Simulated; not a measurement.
# FGe (charge -1): test of scalar relativity from a Python script

The task is a test of scalar relativity, for FGe (charge -1).

Program: the Python package of the program. The levels of theory stand in the script. These are calculated values, not measurements.

## Step 1: The structure

Bond lengths: Ge1–F2 1.875 Å.

No structure file is read: the coordinates are typed or built in the script.

## Step 2: The code

x2c_fge.py

```python
'''FGe(-) with and without the spin-free two-component Hamiltonian.'''

import dft as az
import numpy as np

geometry_ang = [
    ('Ge', (0.0, 0.0, 0.0)),
    ('F', (0.0, 0.0, 1.875)),
]
geometry = az.Crystal.molecule()
for symbol, xyz in geometry_ang:
    geometry = geometry.atom(symbol, xyz)

setup = (
    geometry.calculation()
    .functional('pbe', dispersion='d3bj')
    .charge(-1)
    .spin('collinear', total=2)  # spin-polarised run
    .forces()
)
# a set contracted for a scalar-relativistic Hamiltonian goes with the relativistic run
sets = {'none': 'cc-pVTZ', 'scalar': 'cc-pVTZ-DK'}
found = {kind: setup.basis(gaussian=basis).pseudopotentials(relativity=kind).run(threads=1).report for kind, basis in sets.items()}
for kind, each in found.items():
    dipole = 4.803205 * np.linalg.norm(each['charge_distribution']['dipole_moment_e_ang'])
    print(f'{kind:7s} E = {each["free_energy_ev"]:.4f} eV  dipole {dipole:.3f} D  largest force component {np.abs(each["forces_ev_ang"]).max():.4f} eV/A')
print(f'relativity lowers the total energy by {found["none"]["free_energy_ev"] - found["scalar"]["free_energy_ev"]:.3f} eV')
```

## Step 3: Launch

Launch:

```sh
python x2c_fge.py
```

The program printed:

```text
none    E = -59226.5891 eV  dipole 0.354 D  largest force component 0.0120 eV/A
scalar  E = -59822.2985 eV  dipole 0.446 D  largest force component 0.0460 eV/A
relativity lowers the total energy by 595.709 eV
```

Wall time 3.2 s (1 thread of Arm Neoverse V2, shared host); peak memory 0.19 GiB.

## Step 4: The engine's runs

The 2 runs, in the order started:

```csv
run,basis,relativity,energy (eV),<S²>,SCF cycles,CPU time (s)
1,cc-pVTZ,none,-59226.5891,2.00,18,1.4
2,cc-pVTZ-DK,scalar,-59822.2985,2.00,18,1.4
```

## Step 5: Outcome

| quantity | value |
| --- | --- |
| relativistic lowering of the total energy | 595.709 eV |
| runs compared | 2 |

Both runs converged. Notes:
- The basis set changes with the Hamiltonian (a set recontracted for scalar relativity), and most of the change in the total lies in the cores.
- The run takes the species as open-shell (spin multiplicity 3), which needn't be its ground state.
- An ion's dipole depends on the origin; the program takes it about the centre of nuclear charge.
- The spin state was assumed, and another may lie lower.
- Anions want diffuse functions, which this basis lacks. The dipole of an ion depends on the origin.
